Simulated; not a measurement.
# Cs2Ni3Se4: the cost of one run

Method: DFT PBE, scalar-relativistic, plane waves, PAW.

## 1. The structure to begin with

The structure is orthorhombic, space group Fmmm (No. 69). The conventional cell has a = 6.207 Å, b = 10.588 Å, c = 14.732 Å, α = 90.00°, β = 90.00°, γ = 90.00°. Cs (site symmetry mm2) has 8 Se at 3.62 to 3.94 Å and 6 Ni at 3.86 to 3.89 Å and 2 Cs at 4.10 Å as nearest neighbours. Ni (site symmetry 2/m) is surrounded by 4 Se at 2.34 Å. Ni (site symmetry mmm) is surrounded by 4 Se at 2.33 Å. Around Se (site symmetry m) lie 3 Ni at 2.33 to 2.34 Å.

As a file:

```
Cs Ni Se
1.0
     3.10351    5.29422    0.00000
     3.10351   -5.29422    0.00000
    -3.10351    0.00000   -7.36595
Cs Ni Se
2 3 4
Direct
  0.65883 0.65883 0.31765
  0.34117 0.34117 0.68235
  0.50000 0.00000 0.00000
  0.00000 0.00000 0.00000
  0.00000 0.50000 0.00000
  0.73007 0.06491 0.79499
  0.26993 0.93509 0.20501
  0.93509 0.26993 0.20501
  0.06491 0.73007 0.79499
```

The structure comes from the Materials Project (structure only).

## 2. Self-consistent density

input.yaml

```yaml
crystal:
  lattice:
    - [3.1035122872, 5.2942150984, 0.0]
    - [3.1035122872, -5.2942150984, 0.0]
    - [-3.1035122872, 0.0, -7.3659538395]
  atoms:
    - { symbol: Cs, position: [0.65882525, 0.65882525, 0.3176505] }
    - { symbol: Cs, position: [0.34117475, 0.34117475, 0.6823495] }
    - { symbol: Ni, position: [0.5, 0.0, 0.0] }
    - { symbol: Ni, position: [0.0, 0.0, 0.0] }
    - { symbol: Ni, position: [0.0, 0.5, 0.0] }
    - { symbol: Se, position: [0.73007422, 0.06491299, 0.79498721] }
    - { symbol: Se, position: [0.26992578, 0.93508701, 0.2050128] }
    - { symbol: Se, position: [0.935087, 0.26992578, 0.20501279] }
    - { symbol: Se, position: [0.06491299, 0.73007422, 0.79498722] }
basis:
  ecutwfc: 420
  fft_grid_basis: typed
kpoints:
  mp_grid: { grid: [6, 6, 6] }
hamiltonian:
  xc: pbe
  pseudopotentials: { kind: paw }
scf:
  occupations: { method: gaussian, width: 0.05 }
output:
  forces: true
  stress: true
  eigenvalues: true
  bader: true
  write_density: true
  volumetric_format: npy
  elf: true
```

Launch:

```
> dft run input.yaml --threads 2 --pin off --max-ram 4096MiB --backend cpu --events-out ev --progress --plain --runs-dir out
```

What time and memory should one allow on 2 threads of Arm Neoverse N1, shared host?

About 2.1 min, with a peak of 0.99 GiB.
